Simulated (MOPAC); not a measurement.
**C2H10BNSi (SMILES CB(C)N[SiH3]): PM6-D3H4**

Aim: the vertical ionisation energy of C2H10BNSi at PM6-D3H4, from 2 runs. 

Program for the calculation: MOPAC 23.2.5.

9 further runs of the same task are left out: 9 set aside as unsound or not needed.

## 1. The structure to begin with

C2H10BNSi: 15 atoms, total charge 0, spin state singlet. As SMILES, `CB(C)N[SiH3]`. The shape was relaxed beforehand at PM6-D3H4.

Bond lengths: C1–B2 1.590 Å, B2–C3 1.587 Å, B2–N4 1.440 Å, N4–Si5 1.763 Å, C1–H6 1.106 Å, C1–H7 1.103 Å, C1–H8 1.108 Å, C3–H9 1.106 Å, C3–H10 1.106 Å, C3–H11 1.109 Å, N4–H12 1.022 Å, Si5–H13 1.477 Å, Si5–H14 1.474 Å, Si5–H15 1.474 Å. Some angles: C1–B2–C3 119.0°, C1–B2–N4 119.6°, C3–B2–N4 121.4°, B2–N4–Si5 127.9°, B2–C1–H6 108.2°, B2–C1–H7 112.2°, B2–C1–H8 106.0°, B2–C3–H9 108.2°, B2–C3–H10 112.4°, B2–C3–H11 106.0°.

## 2. The harmonic vibrations at PM6-D3H4

Input file calc.mop:

```
PM6-D3H4 FORCE THERMO(298,398,100) AUX(PRECISION=9) THREADS=1
C2H10BNSi frequencies

C     -1.184974 +1    -1.793353 +1    -0.053896 +1
B     -0.315578 +1    -0.476053 +1     0.137030 +1
C     -0.014916 +1     0.041080 +1     1.606703 +1
N      0.184372 +1     0.221458 +1    -1.019932 +1
Si     1.162418 +1     1.687225 +1    -1.061163 +1
H     -0.951735 +1    -2.484729 +1     0.777316 +1
H     -0.988001 +1    -2.285965 +1    -1.020791 +1
H     -2.243734 +1    -1.472126 +1     0.006790 +1
H     -0.891056 +1    -0.190807 +1     2.240691 +1
H      0.192071 +1     1.126903 +1     1.637472 +1
H      0.868853 +1    -0.529175 +1     1.957517 +1
H     -0.084337 +1    -0.227036 +1    -1.898194 +1
H      1.513418 +1     1.895854 +1    -2.480770 +1
H      0.415748 +1     2.860871 +1    -0.574905 +1
H      2.395662 +1     1.544710 +1    -0.267276 +1
```

Launch:

```
mopac calc.mop
```

calc.out:

```text
MOPAC v23.2.5
PM6-D3H4 CALCULATION RESULTS
[...]
           Empirical Formula: C2 H10 N B Si  =    15 atoms
      MOLECULAR POINT GROUP   :   C1
[...]
 DIPOLE           X         Y         Z       TOTAL
 POINT-CHG.     0.794    -0.540     0.002     0.961
 HYBRID        -1.338     0.129    -0.012     1.344
 SUM           -0.543    -0.411    -0.010     0.682
          GRADIENT NORM =   0.08669
[...]
          ZERO POINT ENERGY      69.623 KCAL/MOL
[...]
 FREQUENCY            48.41         C  1 -- H  8         +21.6% (977.4%)      0.2%
[...]
 FREQUENCY            96.52         C  3 -- H 11         +20.7% (471.8%)      2.6%
[...]
 FREQUENCY          2680.80         C  1 -- H  7         +61.0% ( 81.1%)     99.2%
[...]
 FREQUENCY          2770.53         N  4 -- H 12         +98.7% ( 99.9%)    100.0%
[...]
 FREQUENCY          2844.24         C  3 -- H  9         +35.1% ( 55.7%)     98.7%
[...]
 FREQUENCY          2849.84         C  1 -- H  7         +34.1% ( 54.8%)     98.7%
[...]
   TEMP. (K)   PARTITION FUNCTION   H.O.F.    ENTHALPY  HEAT CAPACITY ENTROPY
                                   KCAL/MOL   CAL/MOLE    CAL/K/MOL  CAL/K/MOL
 298.00  VIB.     0.3180D+03                  3618.3654    23.6283    23.5927
         ROT.     0.1762D+06                   888.2803     2.9808    26.9850
         INT.     0.5604D+08                  4506.6457    26.6091    50.5777
         TRA.     0.7846D+27                  1480.4672     4.9680    39.3008
         TOT.                      -41.168    5987.1128    31.5771    89.8785
 298.00  VIB.     0.3180D+03                  3618.3654    23.6283    23.5927
         ROT.     0.1762D+06                   888.2803     2.9808    26.9850
[...]
           FORCE CONSTANT IN CARTESIAN COORDINATES (Millidynes/A)
    ATOM   CHEMICAL       X               Y               Z
   NUMBER   SYMBOL  FORCE CONSTANT  FORCE CONSTANT  FORCE CONSTANT
      1       C        6.331792        6.216937        5.798738
      2       B        7.379229        8.076384        2.150608
      3       C        6.325913        6.216889        5.791845
      4       N        7.217895        7.138379        1.126527
      5      Si        6.226099        4.578466        4.463461
      6       H        0.896395        2.812606        1.667149
      7       H        1.074033        3.213870        1.125352
      8       H        0.781697        0.656272        3.848292
      9       H        1.673054        2.076797        1.627718
     10       H        3.584564        0.637092        1.150093
[...]
 * JOB ENDED NORMALLY *
[...]
```

It took 0.57 s on 1 thread of Arm Neoverse N1, shared host.

## 3. The doublet cation: the energy at PM6-D3H4

Input file run.mop:

```
PM6-D3H4 CHARGE=1 UHF 1SCF DISP AUX(PRECISION=6) T=10M THREADS=1
job C2H10BNSi

C     -1.184974 +1    -1.793353 +1    -0.053896 +1
B     -0.315578 +1    -0.476053 +1     0.137030 +1
C     -0.014916 +1     0.041080 +1     1.606703 +1
N      0.184372 +1     0.221458 +1    -1.019932 +1
Si     1.162418 +1     1.687225 +1    -1.061163 +1
H     -0.951735 +1    -2.484729 +1     0.777316 +1
H     -0.988001 +1    -2.285965 +1    -1.020791 +1
H     -2.243734 +1    -1.472126 +1     0.006790 +1
H     -0.891056 +1    -0.190807 +1     2.240691 +1
H      0.192071 +1     1.126903 +1     1.637472 +1
H      0.868853 +1    -0.529175 +1     1.957517 +1
H     -0.084337 +1    -0.227036 +1    -1.898194 +1
H      1.513418 +1     1.895854 +1    -2.480770 +1
H      0.415748 +1     2.860871 +1    -0.574905 +1
H      2.395662 +1     1.544710 +1    -0.267276 +1
```

Launch:

```
mopac run.mop
```

run.out (excerpt; [...] marks lines left out):

```text
MOPAC v23.2.5
PM6-D3H4 CALCULATION RESULTS
[...]
           Empirical Formula: C2 H10 N B Si  =    15 atoms
      MOLECULAR POINT GROUP   :   C1
[...]
     SCF FIELD WAS ACHIEVED
[...]
                              SUM =        180.08448 KCAL/MOL = FINAL HEAT OF FORMATION
          TOTAL ENERGY            =       -681.22762 EV
          ELECTRONIC ENERGY       =      -2761.14026 EV
          CORE-CORE REPULSION     =       2079.91264 EV
          COSMO AREA              =        147.74 SQUARE ANGSTROMS
          COSMO VOLUME            =        142.19 CUBIC ANGSTROMS
          IONIZATION POTENTIAL    =         15.475242 EV
          ALPHA SOMO LUMO (EV)    =        -15.508 -4.994
          BETA  SOMO LUMO (EV)    =        -15.475 -8.986
          NO. OF ALPHA ELECTRONS  =         15
          NO. OF BETA  ELECTRONS  =         14
          MOLECULAR WEIGHT        =         87.0032         POINT GROUP:  C1
[...]
                             CARTESIAN COORDINATES
   1    C       -1.184974000    -1.793353000    -0.053896000
[...]
              NET ATOMIC CHARGES AND DIPOLE CONTRIBUTIONS
  ATOM NO.   TYPE          CHARGE      No. of ELECS.   s-Pop       p-Pop       d-Pop
    1          C          -0.641225        4.6412     1.11053     3.53069
    2          B           0.437743        2.5623     1.00994     1.55231
    3          C          -0.626691        4.6267     1.10761     3.51908
    4          N          -0.169066        5.1691     1.53581     3.63325
    5         Si           0.552606        3.4474     1.17263     1.70295     0.57182
    6          H           0.209370        0.7906     0.79063
    7          H           0.174592        0.8254     0.82541
    8          H           0.207631        0.7924     0.79237
    9          H           0.208567        0.7914     0.79143
   10          H           0.174866        0.8251     0.82513
   11          H           0.206637        0.7934     0.79336
   12          H           0.273512        0.7265     0.72649
[...]
 DIPOLE           X         Y         Z       TOTAL
 POINT-CHG.     0.881     1.359    -1.846     2.455
 HYBRID        -0.617    -0.890    -0.217     1.104
 SUM            0.263     0.469    -2.063     2.132
[...]
                    (S**2)  =    0.765074
[...]
 * JOB ENDED NORMALLY *
[...]
```

Run time: 0.06 s. Hardware: 1 thread of Arm Neoverse N1, shared host.

## 4. Results

Level: PM6-D3H4.

| quantity | value |
| --- | --- |
| run 2, PM6-D3H4: heat of formation | -41.2 kcal/mol |
| run 2, PM6-D3H4: lowest harmonic wavenumber | 48 cm⁻¹ |
| run 2, PM6-D3H4: highest harmonic wavenumber | 2850 cm⁻¹ |
| run 2, PM6-D3H4: zero-point energy | 291.3 kJ/mol |
| doublet cation: total energy | -25.03465 Eh |
| doublet cation: HOMO energy (over α and β) | -15.47 eV |
| doublet cation: LUMO energy (over α and β) | -8.99 eV |
| doublet cation: dispersion energy | -6.51 kJ/mol |
| doublet cation: heat of formation | 180.1 kcal/mol |
| doublet cation: ⟨S²⟩ | 0.765 |
| vertical ionisation energy (to the doublet cation) | 9.594 eV |

**Reading.** Removing an electron at fixed nuclei costs 9.59 eV (926 kJ/mol). All 39 modes (run 2, PM6-D3H4) are real, so the shape is a minimum at this level.
